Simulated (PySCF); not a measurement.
# TmO₂⁻: rigid scans about the minimum

Aim: map the energy of valence singlet (4f shell in the core) TmO₂⁻ about its PBE0 minimum, with rigid distortions.

Method: PBE0, basis Tm lcecp-1-TZVP with ECP58, O def2-TZVP, scalar-relativistic core potentials, no spin–orbit coupling, density fitting; program: PySCF 2.14.0.

## 1. The system as given

3 atoms, charge -1, spin multiplicity 1.

Bond lengths: Tm1–O2 1.915 Å, Tm1–O3 1.915 Å. Angles: O2–Tm1–O3 115.5°.

```xyz
3
charge -1 multiplicity 1
Tm    0.0000    0.0000   -0.1650
O     1.6189    0.0000    0.8572
O    -1.6189    0.0000    0.8572
```

## 2. Real-space pictures of the lowest minimum

The plane holds Tm1 at (0.00, 0.00), O2 at (1.91, 0.00), O3 at (-0.82, 1.73) Å. Columns run from x = -2.85 to 4.35 Å, rows from y = 4.05 (top) to -1.95 Å, in steps of 0.3 Å. Electrons inside core potentials are absent.

Density (cut at 5 e/Å³):

Ten steps from '0' (0.000 e/Å³) to '9' (5.000 e/Å³), finer at the low end (step k begins (100^(k/10) - 1)/99 of the way up):
```
0000000000000000000000000
0000000000000000000000000
0000000000000000000000000
0000011110000000000000000
0000122322100000000000000
0001245543210000000000000
0012468875310000000000000
0012589996421000000000000
0013589997421100000000000
0012479986432111111000000
0012357766532233332100000
0001235567764456654210000
0001124689986578986310000
0000124793397689997420000
0000125793397689997420000
0000124689986578986310000
0000013467764456654210000
0000011245543233332100000
0000001122221112211000000
0000000011111011000000000
0000000000000000000000000
```

ELF (0 where the density is under 0.005 e/Å³):

Ten even steps from '0' (0.00) to '9' (0.94):
```
0000000000000000000000000
0000000000000000000000000
0000112221100000000000000
0001234443210000000000000
0012467765320000000000000
0124688887531000000000000
0135789998641000000000000
1246895188741000000000000
1246881978631001222100000
1246788787410023443310000
1245788753210146666431000
0234543236762268887642000
0122211588895388899753100
0011114880086384379863100
0000126980086384379863100
0000126888894288888752100
0000013578982268887532000
0000011246751157765421000
0000111123321135543210000
0000111111100123332100000
0000011110000112211000000
```

Electrostatic potential (cut at 20 V):

Ten steps from '0' (-9.12 V) to '9' (20.00 V), finer at the low end (step k begins (100^(k/10) - 1)/99 of the way up):
```
6665555555555566666666666
6555555455555555666666666
6555444444455555556666666
5554432223344555555666666
5543210001234455555556666
5543234531023445555555666
5432369984123444455555566
5432599997333444444555556
5432599998544443333445556
5443489997666543212344555
5544467888887643200234555
5555567899998766652024455
6655678999999879995113455
6666678999999899997313455
6666779999999899997313455
6667778999999879996224455
6667778999998766653234555
6667777889987654322344556
6677777788877654333445556
6677777777776655444555566
6777777777776665555555666
```

Values on the line from Tm1 (at 0) through O2 (at 1.915 Å):

```csv
distance (Å),density (e/Å³),ELF,electrostatic potential (V)
0.77,1.7,0.592,32.4
0.96,1.02,0.28,12.6
1.15,1.24,0.534,6.37
1.34,2.44,0.814,14.8
1.53,5.07,0.724,60.8
1.72,14.1,0.129,267
2.01,125,0.976,755
2.20,7.08,0.373,122
2.39,3.34,0.864,26.3
2.58,1.33,0.877,0.568
2.78,0.52,0.826,-6.85
2.97,0.218,0.723,-8.71
```

Making the fields took 2.4 s on 2 threads of Intel Xeon Platinum 8488C (Sapphire Rapids), shared host.

## 3. Breathing scan

One driver script runs all scans and calls PySCF for each point, on a (75, 302) grid.

Command:

```bash
$ OMP_NUM_THREADS=2 python axn.py task.json out
```

A rigid scan with PBE0: all bonds to the central atom are scaled together. Each point starts from its neighbour's orbitals, and energies count from the minimum. Dipoles of the ion refer to the centre of mass.

```csv
scale of all bonds to the centre,energy (kJ/mol),dipole size (D)
0.88,203.3,7.88
0.92,80.7,8.44
0.96,18.0,8.90
1.00,0.0,9.27
1.04,14.5,9.57
1.08,52.1,9.81
1.14,136.4,10.07
1.22,275.3,10.26
1.35,511.0,10.28
```

The scan took 21 s.

## 4. Stretching one bond

A rigid scan with PBE0: the bond from Tm to the last atom (O) is scaled and the rest held.

```csv
scale of one bond,energy (kJ/mol),dipole size (D)
0.92,34.2,8.87
0.96,7.6,9.09
1.00,0.0,9.27
1.05,9.2,9.45
1.12,43.3,9.62
1.20,96.6,9.68
1.35,201.2,9.54
1.55,312.2,9.22
1.80,400.6,9.09
2.20,473.1,9.49
```

The scan took 34 s.

A restricted determinant lies too high at long bonds, where the pair should uncouple.

## 5. Bending curve

A rigid scan with PBE0: the O–Tm–O angle changes, with bonds held.

```csv
bond angle (°),energy (kJ/mol),dipole size (D)
80,110.4,9.95
90,50.7,9.91
100,17.1,9.77
110,2.0,9.49
120,1.2,9.04
130,11.2,8.32
140,28.7,7.25
150,50.1,5.81
160,71.4,4.06
170,87.1,2.09
180,92.9,0.00
```

The scan took 26 s.

## 6. What came out

| quantity | value |
| --- | --- |
| all bonds 4 % longer | 14.5 kJ/mol |
| one bond 20 % longer | 96.6 kJ/mol |
| linear shape, bonds held | 92.9 kJ/mol |

In words: The well is lopsided, 18.0 kJ/mol for 4 % shorter bonds against 14.5 for 4 % longer ones. Held rigid otherwise, the linear shape costs 93 kJ/mol. A highest occupied level above zero is common for anions with such functionals; it warns that the extra electron is poorly described. The 4f shell sits in the core potential, so its spin is not counted. The basis has no diffuse functions, which an anion would want. Spin–orbit coupling is left out.
